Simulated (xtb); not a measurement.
**BGeH3ClF (SMILES F[B](Cl)[GeH3]): GFN1-xTB**

What is the vertical ionisation energy of BGeH3ClF at GFN1-xTB? 

The calculation is run with xtb 6.7.1.

18 further runs of the same task are left out: 18 set aside as unsound or not needed.

## Step 1: The molecule

BGeH3ClF has 7 atoms, charge 0, and is taken as a singlet. SMILES: `F[B](Cl)[GeH3]`. The coordinates come from a PBE0-D4/def2-TZVP relaxation.

Bond lengths: F1–B2 1.315 Å, B2–Cl3 1.753 Å, B2–Ge4 2.074 Å, Ge4–H5 1.536 Å, Ge4–H6 1.536 Å, Ge4–H7 1.536 Å. Angles: F1–B2–Cl3 117.1°, F1–B2–Ge4 122.0°, Cl3–B2–Ge4 120.8°, B2–Ge4–H5 111.7°, B2–Ge4–H6 109.3°, B2–Ge4–H7 109.3°, H5–Ge4–H6 109.2°, H5–Ge4–H7 109.2°, H6–Ge4–H7 108.1°.

## Step 2: Energy and gradient at GFN1-xTB

.CHRG

```
0
```

.UHF

```
0
```

start.xyz

```xyz
7

F      1.45930000    -1.64710000     0.37200000
B      0.27690000    -1.07610000     0.43610000
Cl    -0.99860000    -1.96760000     1.24290000
Ge    -0.08470000     0.79850000    -0.37470000
H      1.17330000     1.38640000    -1.03030000
H     -0.56560000     1.74630000     0.73480000
H     -1.19940000     0.69150000    -1.42650000
```

Command:

```sh
$ xtb --grad --gfn 1 -- start.xyz > run.log
```

Output:

```text
* xtb version 6.7.1
[...]
          :  # basis functions                  34          :
[...]
          :  # electrons                        24          :
[...]
          :  Hamiltonian                  GFN1-xTB          :
[...]
          :  net charge                          0          :
          :  unpaired electrons                  0          :
[...]
   *** convergence criteria satisfied after 11 iterations ***
[...]
         ::                     SUMMARY                     ::
         :::::::::::::::::::::::::::::::::::::::::::::::::::::
         :: total energy             -14.158999385938 Eh    ::
         :: gradient norm              0.035380145028 Eh/a0 ::
         :: HOMO-LUMO gap              3.817302854921 eV    ::
         ::.................................................::
         :: SCC energy               -14.212851225663 Eh    ::
         :: -> electrostatic           0.036451480158 Eh    ::
         :: repulsion energy           0.055858214972 Eh    ::
         :: dispersion energy         -0.002006375246 Eh    ::
         :: halogen bond corr.         0.000000000000 Eh    ::
         :: add. restraining           0.000000000000 Eh    ::
         :: total charge               0.000000000000 e     ::
         :::::::::::::::::::::::::::::::::::::::::::::::::::::
[...]
        12        2.0000           -0.4502030             -12.2506 (HOMO)
        13                         -0.3099197              -8.4333 (LUMO)
[...]
     #   Z sym  total        # sym  WBO       # sym  WBO       # sym  WBO
 ---------------------------------------------------------------------------
     1   9 F    1.219 --     2 B    1.074
     2   5 B    3.136 --     3 Cl   1.096     1 F    1.074     4 Ge   0.870
     3  17 Cl   1.373 --     2 B    1.096     4 Ge   0.208
     4  32 Ge   3.895 --     6 H    0.912     7 H    0.912     5 H    0.910
                             2 B    0.870     3 Cl   0.208
     5   1 H    0.995 --     4 Ge   0.910
     6   1 H    0.995 --     4 Ge   0.912
     7   1 H    0.995 --     4 Ge   0.912
 ---------------------------------------------------------------------------
[...]
          | TOTAL ENERGY              -14.158999385938 Eh   |
          | GRADIENT NORM               0.035380145028 Eh/α |
          | HOMO-LUMO GAP               3.817302854921 eV   |
           -------------------------------------------------
[...]
```

Standard error:

```text
normal termination of xtb
```

It took 0.04 s on 1 thread of AMD EPYC 9R45 (Zen 5), shared host.

## Step 3: The doublet cation at the same level

coord

```
$coord angs
     1.4593000    -1.6471000     0.3720000  F
     0.2769000    -1.0761000     0.4361000  B
    -0.9986000    -1.9676000     1.2429000  Cl
    -0.0847000     0.7985000    -0.3747000  Ge
     1.1733000     1.3864000    -1.0303000  H
    -0.5656000     1.7463000     0.7348000  H
    -1.1994000     0.6915000    -1.4265000  H
$end
```

Command:

```sh
$ xtb coord --grad --gfn 1 --json --chrg 1 --uhf 1 --parallel 1 > run.log 2> xtb.err
```

Output:

```text
* xtb version 6.7.1
[...]
          :  # basis functions                  34          :
[...]
          :  # electrons                        23          :
[...]
          :  Hamiltonian                  GFN1-xTB          :
[...]
          :  net charge                          1          :
          :  unpaired electrons                  1          :
[...]
   *** convergence criteria satisfied after 12 iterations ***
[...]
         ::                     SUMMARY                     ::
         :::::::::::::::::::::::::::::::::::::::::::::::::::::
         :: total energy             -13.612617363586 Eh    ::
         :: gradient norm              0.071372271716 Eh/a0 ::
         :: HOMO-LUMO gap              3.406595051118 eV    ::
         ::.................................................::
         :: SCC energy               -13.666469203312 Eh    ::
         :: -> electrostatic           0.143961414262 Eh    ::
         :: repulsion energy           0.055858214972 Eh    ::
         :: dispersion energy         -0.002006375246 Eh    ::
         :: halogen bond corr.         0.000000000000 Eh    ::
         :: add. restraining           0.000000000000 Eh    ::
         :: total charge               1.000000000000 e     ::
         :::::::::::::::::::::::::::::::::::::::::::::::::::::
[...]
        12        1.0000           -0.6457682             -17.5722 (HOMO)
        13                         -0.5205782             -14.1657 (LUMO)
[...]
     #   Z sym  total        # sym  WBO       # sym  WBO       # sym  WBO
 ---------------------------------------------------------------------------
     1   9 F    1.334 --     2 B    1.165
     2   5 B    3.095 --     3 Cl   1.316     1 F    1.165     4 Ge   0.540
     3  17 Cl   1.718 --     2 B    1.316     4 Ge   0.272
     4  32 Ge   3.467 --     7 H    0.865     6 H    0.864     5 H    0.853
                             2 B    0.540     3 Cl   0.272
     5   1 H    0.991 --     4 Ge   0.853
     6   1 H    0.994 --     4 Ge   0.864
     7   1 H    0.994 --     4 Ge   0.865
 ---------------------------------------------------------------------------
[...]
          | TOTAL ENERGY              -13.612617363586 Eh   |
          | GRADIENT NORM               0.071372271716 Eh/α |
          | HOMO-LUMO GAP               3.406595051118 eV   |
           -------------------------------------------------
[...]
```

Standard error:

```text
normal termination of xtb
```

It took 0.035 s on 1 thread of AMD EPYC 9R45 (Zen 5), shared host.

## Step 4: Outcome

Level: GFN1-xTB.

```
                                          quantity         value
                    singlet BGeH3ClF: total energy  -14.15900 Eh
                   singlet BGeH3ClF: dipole moment        0.22 D
                     singlet BGeH3ClF: HOMO energy     -12.25 eV
                     singlet BGeH3ClF: LUMO energy      -8.43 eV
                   singlet BGeH3ClF: HOMO–LUMO gap       3.82 eV
               singlet BGeH3ClF: dispersion energy  -5.27 kJ/mol
        singlet BGeH3ClF: largest force on an atom    1.192 eV/Å
                      doublet cation: total energy  -13.61262 Eh
       doublet cation: HOMO energy (partly filled)     -17.57 eV
                       doublet cation: LUMO energy     -14.17 eV
                 doublet cation: dispersion energy  -5.27 kJ/mol
          doublet cation: largest force on an atom    2.598 eV/Å
vertical ionisation energy (to the doublet cation)     14.868 eV
```

**Reading.** The vertical ionisation energy comes to 14.87 eV (1435 kJ/mol). The largest force (singlet BGeH3ClF) is 1.19 eV/Å: the shape isn't a stationary point for this species at this level. No empirical shift is applied, and without it xTB methods put this difference several eV too high. Mulliken charges (singlet BGeH3ClF) run from -0.25 on F1 to +0.42 on B2. Mulliken charges (doublet cation) run from -0.17 on F1 to +0.51 on B2.
